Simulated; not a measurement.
# InSbTe3: one candidate of a structure search, part 2 of 2

Aim: relax a trial structure of InSbTe3 and see where it ends.

DFT PBE, scalar-relativistic, plane waves, PAW. Earlier steps stand in the parts before.

### 4 Final relaxation

The end of the coarse run is made exact in the group found at a tolerance of 0.06 Å and reduced to its primitive cell.

File input.yaml:

```yaml
crystal:
  lattice:
    - [5.8119854172, 0.0, 0.0]
    - [0.0, 5.8119854172, 0.0]
    - [0.0, 0.0, 5.8119854172]
  atoms:
    - { symbol: In, position: [0.0, 0.0, 0.0] }
    - { symbol: Sb, position: [0.5, 0.5, 0.5] }
    - { symbol: Te, position: [0.5, 0.0, 0.5] }
    - { symbol: Te, position: [0.0, 0.5, 0.5] }
    - { symbol: Te, position: [0.5, 0.5, 0.0] }
basis:
  ecutwfc: 420
kpoints:
  mp_grid: { grid: [8, 8, 8] }
hamiltonian:
  xc: pbe
scf:
  occupations: { method: gaussian, width: 0.1 }
output:
  forces: true
  stress: true
  eigenvalues: true
  write_density: true
  write_potential: true
  elf: true
  volumetric_format: npy
relax:
  adjacent_minimum: "off"
  f_tol: 0.01
  max_steps: 80
  cell: { stress_tol: 0.05 }
```

Launch:

```sh
$ dft run input.yaml --threads 1 --pin off --max-ram 2560MiB --backend cpu --events-out ev --progress --plain --runs-dir out
```

The log of the run:

```text
Warning: RAYON_NUM_THREADS=1 ignored (pool sized by the plan → 1); use --threads N
Engine: dft, x86_64-unknown-linux-gnu
Pseudopotentials: kind: paw
Pseudopotential: In, paw, valence charge 13, recommended cutoff 420 eV (normal), In.paw
Pseudopotential: Sb, paw, valence charge 15, recommended cutoff 420 eV (normal), Sb.paw
Pseudopotential: Te, paw, valence charge 16, recommended cutoff 420 eV (normal), Te.paw
Functional definition: PBE
  parameter kappa = 0.804
  parameter beta = 0.06672455060314922
  exchange = pbe_x(kappa = kappa, mu = beta*pi^2/3)
  correlation = pbe_c(beta = beta)
Crystal: 5 atoms, lattice volume = 196.324 Å³
Basis set: ecut = 420 eV, 3887 PW (Γ), exchange–correlation on 80×80×80 points (8 copies of the dense FFT grid, shifted against one another)
Bands: 46, of which v1, the nominal top of the filled ones, is band 38 counted from 1 (37 counted from 0)
Symmetry: 48 space group operations
Space group: Pm-3m (ITA 221), of the structure as read, at distance tolerance 5.8e-5 Å
k-points: 35 of 512
Non-local potential: In, projectors of the file, l = 0: 2, l = 1: 2, l = 2: 2, l = 3: 2
Non-local potential: Sb, projectors of the file, l = 0: 2, l = 1: 2, l = 2: 2, l = 3: 2
Non-local potential: Te, projectors of the file, l = 0: 2, l = 1: 2, l = 2: 2, l = 3: 2
PAW form: soft (Blöchl's): semilocal exchange-correlation on the pseudo side does not see the compensation charge
PAW one-centre angular grid: In, 590 points (default); XC on 64 Gauss nodes
PAW one-centre angular grid: Sb, 590 points (default); XC on 64 Gauss nodes
PAW one-centre angular grid: Te, 590 points (default); XC on 64 Gauss nodes
Initial density: superposition of atomic densities (neutral atoms: chi_scale 0, normalization atom), corrected by the library's trained network
Initial wavefunctions: pseudopotential atomic-orbital guess
Functional: x = pbe(κ = 0.804, μ = 0.2195149727645171), c = pbe(β = 0.06672455060314922)
SCF iter   1: F=—  HF=-33020.827705 eV  |F-HF|=—  |Δ(HF+E_count)|=         —  Δρ=3.38e-3  dr2=4.46e-2  ethr=1.77e-3  ⟨swp⟩=8.3  Hψ=6949  notcnv=0  defer=4
preconditioner: auto → LDOS  [metal: Δε(μ)=0.020 eV  Ē_g=10.432 eV  σ=0.100 eV  W_gap=0.11  n_scr=32 (ndim 8)  ℏωp=15.9 eV  f_vac=0.039  D(μ)=8.02/eV (n_scr^D=80)  β→1.0]
SCF iter   2: F=—  HF=-33020.818258 eV  |F-HF|=—  |Δ(HF+E_count)|=   9.45e-3  Δρ=1.76e-3  dr2=5.75e-3  ethr=5.87e-5  ⟨swp⟩=2.1  Hψ=2693  notcnv=0  defer=28
SCF iter   3: F=—  HF=-33020.817665 eV  |F-HF|=—  |Δ(HF+E_count)|=   5.93e-4  Δρ=8.87e-4  dr2=1.59e-3  ethr=7.57e-6  ⟨swp⟩=2.0  Hψ=2882  notcnv=0  defer=28
SCF iter   4: F=—  HF=-33020.817129 eV  |F-HF|=—  |Δ(HF+E_count)|=   5.36e-4  Δρ=2.19e-4  dr2=1.09e-4  ethr=2.10e-6  ⟨swp⟩=2.0  Hψ=2098  notcnv=0  defer=28
SCF iter   5: F=—  HF=-33020.817117 eV  |F-HF|=—  |Δ(HF+E_count)|=   1.21e-5  Δρ=5.33e-5  dr2=6.61e-6  ethr=1.44e-7  ⟨swp⟩=2.0  Hψ=2128  notcnv=0  defer=28
SCF iter   6: F=—  HF=-33020.817020 eV  |F-HF|=—  |Δ(HF+E_count)|=   9.68e-5  Δρ=1.28e-5  dr2=4.19e-7  ethr=8.70e-9  ⟨swp⟩=2.0  Hψ=2185  notcnv=0  defer=28
SCF iter   7: F=-33020.817020 eV  HF=-33020.817020 eV  |F-HF|=2.02e-9  |Δ(HF+E_count)|=   3.75e-7  Δρ=2.47e-6  dr2=1.02e-8  ethr=1.32e-10  ⟨swp⟩=16.9  Hψ=12463  notcnv=0
SCF 1 converged in 7 iterations: F = -33020.817020 eV  dr2 = 1.02e-8
relax step   1: F+E_penalty+E_count = -33020.81702047 eV  Δ(F+E_penalty+E_count) = +0.000e0 eV  max|allowed force component| = 4.114e-28 eV/Å  Δτ_max = 0.0000 Å  P = +0.078 GPa  Ω = 196.324 Å³  (7 SCF iters, dr2 threshold 1.00e-7 eV, accepted)
Crystal: 5 atoms, lattice volume = 196.731 Å³
Initial density: handed on by an earlier stage of this run
Initial wavefunctions: those handed on with the density
iter 1 solved again at ethr=2.79e-8 eV; its pass at ethr=3.10e-3 eV (dr2=2.12e-5 eV) is discarded
SCF iter   1: F=—  HF=-33020.817190 eV  |F-HF|=—  |Δ(HF+E_count)|=         —  Δρ=3.45e-5  dr2=8.99e-6  ethr=2.79e-8  ⟨swp⟩=3.0  Hψ=7494  notcnv=0
preconditioner: auto → LDOS  [metal: Δε(μ)=0.014 eV  Ē_g=10.384 eV  σ=0.100 eV  W_gap=0.08  n_scr=32 (ndim 8)  ℏωp=15.9 eV  f_vac=0.034  D(μ)=8.12/eV (n_scr^D=80)  β→1.0]
SCF iter   2: F=—  HF=-33020.817088 eV  |F-HF|=—  |Δ(HF+E_count)|=   1.03e-4  Δρ=1.37e-5  dr2=4.62e-7  ethr=1.18e-8  ⟨swp⟩=2.0  Hψ=1932  notcnv=0
SCF iter   3: F=—  HF=-33020.817087 eV  |F-HF|=—  |Δ(HF+E_count)|=   4.66e-8  Δρ=5.54e-6  dr2=8.13e-8  ethr=6.08e-10  ⟨swp⟩=2.0  Hψ=2270  notcnv=0
SCF iter   4: F=-33020.817087 eV  HF=-33020.817087 eV  |F-HF|=4.01e-9  |Δ(HF+E_count)|=   2.06e-8  Δρ=1.88e-6  dr2=4.93e-9  ethr=2.02e-11  ⟨swp⟩=11.4  Hψ=11283  notcnv=0
SCF 2 converged in 4 iterations: F = -33020.817087 eV  dr2 = 4.93e-9
relax step   2: F+E_penalty+E_count = -33020.81708744 eV  Δ(F+E_penalty+E_count) = -6.697e-5 eV  max|allowed force component| = 9.335e-30 eV/Å  Δτ_max = 0.0000 Å  P = +0.023 GPa  Ω = 196.731 Å³  energy of the carried Pulay correction = -6.120e-5 eV  (4 SCF iters, dr2 threshold 1.53e-8 eV, accepted)
Initial wavefunctions: pseudopotential atomic-orbital guess (no wavefunctions were taken with the density)
iter 1 solved again at ethr=3.74e-7 eV; its pass at ethr=3.10e-3 eV (dr2=2.85e-4 eV) is discarded
SCF iter   1: F=—  HF=-33020.817241 eV  |F-HF|=—  |Δ(HF+E_count)|=         —  Δρ=2.48e-6  dr2=6.18e-9  ethr=3.74e-7  ⟨swp⟩=3.1  Hψ=10874  notcnv=0
eigensolver tolerance schedule: the retry pair's looser diagonalisation over-reported the residual by 46055.89 of it (diagonalisation noise at an unbounded share of the residual, at the tolerance the schedule requests for it); recorded, not acted on — ethr = c·dr2/N_el stays at c = 1.0e-1
preconditioner: auto → LDOS  [metal: Δε(μ)=0.014 eV  Ē_g=10.385 eV  σ=0.100 eV  W_gap=0.08  n_scr=32 (ndim 8)  ℏωp=15.9 eV  f_vac=0.034  D(μ)=8.12/eV (n_scr^D=80)  β→1.0]
SCF iter   2: F=—  HF=-33020.817138 eV  |F-HF|=—  |Δ(HF+E_count)|=   1.02e-4  Δρ=1.74e-6  dr2=3.09e-9  ethr=8.13e-12  ⟨swp⟩=4.1  Hψ=4614  notcnv=0
SCF iter   3: F=—  HF=-33020.817138 eV  |F-HF|=—  |Δ(HF+E_count)|=   2.26e-9  Δρ=4.35e-7  dr2=4.46e-10  ethr=4.07e-12  ⟨swp⟩=2.0  Hψ=2902  notcnv=0
SCF iter   4: F=—  HF=-33020.817138 eV  |F-HF|=—  |Δ(HF+E_count)|=  3.64e-11  Δρ=2.03e-7  dr2=1.33e-10  ethr=1.00e-12  ⟨swp⟩=1.0  Hψ=1610  notcnv=0
SCF iter   5: F=-33020.817138 eV  HF=-33020.817138 eV  |F-HF|=1.46e-11  |Δ(HF+E_count)|=  2.18e-11  Δρ=1.29e-7  dr2=3.12e-11  ethr=1.00e-12  ⟨swp⟩=10.2  Hψ=8270  notcnv=0
SCF 3 converged in 5 iterations: F = -33020.817138 eV  dr2 = 3.12e-11
relax step   3: F+E_penalty+E_count = -33020.81713837 eV  Δ(F+E_penalty+E_count) = -5.094e-5 eV  max|allowed force component| = 1.019e-29 eV/Å  Δτ_max = 0.0000 Å  P = +0.023 GPa  Ω = 196.731 Å³  stress off target by 2.26e-2 GPa  SCF on the basis re-selected at this cell (its energy is not comparable with the rows above)  (5 SCF iters)
basis re-selected at this cell: Δ(F+E_penalty+E_count) = -5.094e-5 eV, ΔP = -0.000 GPa vs the last step (what re-selecting the basis moved, of the pressure what is left beyond the Pulay correction that the steps carried, after the strain that the cell walked since its last selection, with what the two solves' SCF thresholds leave and, on support functions, any second-order correction that the steps lacked; it is no measure of the basis error at this ecutwfc). This SCF's stress stands 2.26e-2 GPa from its target on what of the cell is left free (relax.cell.stress_tol is 5.00e-2 GPa) and its largest allowed force component is 1.02e-29 eV/Å (relax.f_tol is 1.00e-2 eV/Å): within both
SCF converged after 5 iterations
Free energy (F): -33020.817138 eV
Harris-Foulkes:  -33020.817138 eV  (|F-HF|=1.46e-11)
Internal energy: -33020.776540 eV  (E = F + TS)
E sigma→0 (E₀):  -33020.796839 eV
Entropy (-TS):   -0.040598 eV (-8.120 meV/atom)
Fermi energy:    5.902686 eV
--- Per-component energies (eV) ---
  E_band       = -1186.415885
  E_kinetic    = 982.752650
  E_local      = -7901.940164  (includes V_loc(G=0)·N_el)
  E_nonlocal   = -202.462392
  E_hartree    = 4183.608512
  E_xc         = -724.154744
  E_vxc        = -503.789934  (∫ρ·V_xc dr)
  E_paw        = -22711.395949  (= ΣΔE_a)
  E_vpaw       = -1928.192667  (= ΣTr[D̂ρ^β])
  E_aug_tail   = -0.000489  (compensation charges beyond the density's cutoff)
  E_ewald      = -6647.183964
  E_smearing   = -0.040598  (= −TS)
  E_closure    = 0.000000  (closes the sum)
  Σ components = -33020.817138   (vs F -33020.817138, Δ=0.00e0)
--- Forces (eV/Å), atoms counted from 1 ---
  atom   1  In    -0.00000000     0.00000000    -0.00000000
  atom   2  Sb     0.00000000     0.00000000     0.00000000
  atom   3  Te     0.00000000     0.00000000    -0.00000000
  atom   4  Te     0.00000000    -0.00000000    -0.00000000
  atom   5  Te     0.00000000    -0.00000000    -0.00000000
  max |Σ_I F_I| component: 1.74e-29 eV/Å
--- Stress (GPa, compression-positive) ---
        0.022637       0.000000      -0.000000
        0.000000       0.022637      -0.000000
       -0.000000      -0.000000       0.022637
  P = ⅓ Tr σ = 0.0226 GPa (0.226 kbar)
--- Band table (eV; the first three rows and the last of 35) ---
  k-point 0: bands = ["-30.3602", "-30.3585", "-30.3585", "-30.3048", "-30.3048", "-30.3048", "-30.3004", "-30.3004", "-30.3004", "-30.1740", "-30.1740", "-30.1740", "-30.1735", "-30.1735", "-30.1716", "-23.4014", "-23.4014", "-23.3797", "-23.3797", "-23.3797", "-8.2343", "-8.2343", "-8.2331", "-8.2331", "-8.2331", "-6.3516", "-3.8793", "-3.8793", "-0.7051", "1.1295", "1.1295", "1.1295", "2.5103", "5.2076", "5.2076", "5.2076", "5.3982", "5.3982", "5.3982", "9.6648", "9.6648", "9.6648", "10.2929", "10.2929", "10.2929", "10.7800"]
  k-point 1: bands = ["-30.3600", "-30.3585", "-30.3584", "-30.3048", "-30.3046", "-30.3046", "-30.3005", "-30.3005", "-30.3004", "-30.1740", "-30.1740", "-30.1740", "-30.1735", "-30.1734", "-30.1717", "-23.4017", "-23.4014", "-23.3797", "-23.3797", "-23.3796", "-8.2343", "-8.2342", "-8.2332", "-8.2332", "-8.2331", "-6.3093", "-3.9621", "-3.8778", "-0.9371", "1.1536", "1.1536", "1.6057", "2.4290", "5.1437", "5.1437", "5.3442", "5.3502", "5.3662", "5.3662", "9.2621", "9.5262", "9.5262", "10.3330", "10.6121", "10.6121", "10.9971"]
  k-point 2: bands = ["-30.3598", "-30.3585", "-30.3582", "-30.3048", "-30.3041", "-30.3041", "-30.3010", "-30.3010", "-30.3004", "-30.1740", "-30.1740", "-30.1740", "-30.1735", "-30.1732", "-30.1718", "-23.4026", "-23.4014", "-23.3798", "-23.3798", "-23.3797", "-8.2341", "-8.2338", "-8.2334", "-8.2334", "-8.2331", "-6.1938", "-4.1813", "-3.8742", "-1.2641", "1.2148", "1.2148", "2.2051", "2.6810", "4.9162", "4.9162", "5.2220", "5.3840", "5.3840", "5.6923", "8.4955", "9.2817", "9.2817", "9.9613", "10.4416", "11.3520", "11.3520"]
  k-point 34: bands = ["-30.3577", "-30.3577", "-30.3577", "-30.3028", "-30.3028", "-30.3028", "-30.3022", "-30.3022", "-30.3022", "-30.1746", "-30.1737", "-30.1737", "-30.1728", "-30.1728", "-30.1728", "-23.4048", "-23.4048", "-23.3803", "-23.3803", "-23.3803", "-8.2348", "-8.2348", "-8.2348", "-8.2324", "-8.2324", "-4.4928", "-4.4928", "-4.4928", "-4.3684", "2.3211", "3.2393", "3.2393", "3.2393", "5.0977", "5.0977", "6.1567", "6.1567", "6.1567", "6.5086", "6.5086", "6.5086", "7.4719", "9.7539", "9.7539", "9.7539", "12.2659"]
--- Relaxed structure (2 steps of the walk, 2 accepted, 1 SCFs on fresh bases) ---
  F+E_penalty+E_count = -33020.81713837 eV   max|allowed force component| = 1.019e-29 eV/Å   (the final SCF, on the basis selected at the relaxed cell)
  cell:  # Å, volume = 196.7309 Å³
    - [5.815997265147781, -1.0030885127016853e-36, -1.6049416203226965e-35]
    - [-1.0030885127016853e-36, 5.815997265147781, -4.012354050806741e-36]
    - [-1.6049416203226965e-35, -1.2037062152420223e-35, 5.815997265147781]
  atoms:
    - { symbol: In, position: [1.0286342973279895e-35, -1.596454236624816e-36, -1.380717177621463e-37] }
    - { symbol: Sb, position: [0.5, 0.5, 0.5] }
    - { symbol: Te, position: [0.5, 1.8553387074288404e-36, 0.5] }
    - { symbol: Te, position: [3.3827570851725835e-36, 0.5, 0.5] }
    - { symbol: Te, position: [0.5, 0.5, 1.587824754264682e-36] }
```

Wall time 2.1 min (1 thread of Intel Xeon at 2.50GHz (Skylake/Cascade Lake), shared host); peak memory 0.62 GiB.

Step by step:

```
step  E - E(step 1) (eV/cell)  largest force component (eV/Å)  pressure (GPa)  volume (Å³)
   1                   0.0000                          0.0000            0.08       196.32
   2                  -0.0001                          0.0000            0.02       196.73
   3                  -0.0001                          0.0000            0.02       196.73
```

Step 1 is the start. Step 3 repeats the geometry before it on a plane-wave basis chosen anew for that cell, so its energy need not be comparable with the rows above.

|  | before | after | change |
| --- | --- | --- | --- |
| a (Å) | 5.812 | 5.816 | +0.1 % |
| b (Å) | 5.812 | 5.816 | +0.1 % |
| c (Å) | 5.812 | 5.816 | +0.1 % |
| volume (Å³/atom) | 39.26 | 39.35 | +0.2 % |
| shortest distance (Å) | 2.906 | 2.908 | +0.1 % |
| space group (0.01 Å) | Pm-3m | Pm-3m | same |

Forces and stress were held to the start's 48 operations: a distortion of lower symmetry was not tested.

Density in a lattice plane of the grid's cell (edges 5.82 and 5.82 Å, at 0.500 of the third edge), which holds Sb and Te.

Ten even steps from ' ' (0.01 e/Å³) to '@' (23.12 e/Å³):
```
                    ::==++==::                  
                      ......                    
                                                
                                                
                                                
                                                
                                                
....                  ......                  ..
++==::              ..==**==..              ::==
##++--              ::##@@##::              --++
++==::              ..==**==..              ::==
....                  ......                  ..
                                                
                                                
                                                
                                                
                                                
                      ......                    
                    ::==++==::                  
                    --++##++--                  
```
Columns run along the first of these edges and rows up along the second, over one cell in 24 and 20 even steps from the bottom left corner. Atoms in the plane (fractional): Sb at (0.50, 0.50), Te at (0.00, 0.50), Te at (0.50, 0.00).

ELF in the same plane.

Values, 12 rows by 12 columns:
```
0.03 0.04 0.18 0.63 0.59 0.33 0.12 0.33 0.59 0.63 0.18 0.04
0.32 0.18 0.08 0.27 0.57 0.51 0.47 0.51 0.57 0.27 0.08 0.18
0.73 0.63 0.27 0.12 0.28 0.47 0.54 0.47 0.28 0.12 0.27 0.63
0.56 0.59 0.57 0.28 0.36 0.38 0.37 0.38 0.36 0.28 0.57 0.59
0.12 0.33 0.51 0.47 0.38 0.23 0.07 0.23 0.38 0.47 0.51 0.33
0.42 0.12 0.47 0.54 0.37 0.07 0.00 0.07 0.37 0.54 0.47 0.12
0.12 0.33 0.51 0.47 0.38 0.23 0.07 0.23 0.38 0.47 0.51 0.33
0.56 0.59 0.57 0.28 0.36 0.38 0.37 0.38 0.36 0.28 0.57 0.59
0.73 0.63 0.27 0.12 0.28 0.47 0.54 0.47 0.28 0.12 0.27 0.63
0.32 0.18 0.08 0.27 0.57 0.51 0.47 0.51 0.57 0.27 0.08 0.18
0.03 0.04 0.18 0.63 0.59 0.33 0.12 0.33 0.59 0.63 0.18 0.04
0.01 0.03 0.32 0.73 0.56 0.12 0.42 0.12 0.56 0.73 0.32 0.03
```
Columns run along the first of these edges and rows up along the second, over one cell in 12 and 12 even steps from the bottom left corner. Atoms in the plane (fractional): Sb at (0.50, 0.50), Te at (0.00, 0.50), Te at (0.50, 0.00).

Both are smooth fields of the valence electrons: close to the nuclei they are not physical.

Maxima of ELF outside the ion cores: 0.76 beside Te, off the lines to its neighbours, 1.4 Å from Te; 0.56 on the Te–Sb line, 1.4 Å from Te.

### 5 Summary of results

This closing draws on all 2 parts. Changes of volume or cell count from the first structure of part 1.

```
                              quantity                                                                      value
symmetry at the end (tolerance 0.05 Å)                                                space group Pm-3m (No. 221)
                     conventional cell  a = 5.816 Å, b = 5.816 Å, c = 5.816 Å, α = 90.00°, β = 90.00°, γ = 90.00°
                                volume                                                              39.35 Å³/atom
              energy over the elements                                                              +0.28 eV/atom
                       gap on the mesh                                                               none (metal)
```

The space group Pm-3m (No. 221) is kept, and the volume per atom grows by 19.1 % from the first guess. The formation energy is positive, so the separate elements lie lower. No finished test with a distortion of lower symmetry is shown, so the end may be a saddle point. The runs treat Sb, Te without spin-orbit coupling.
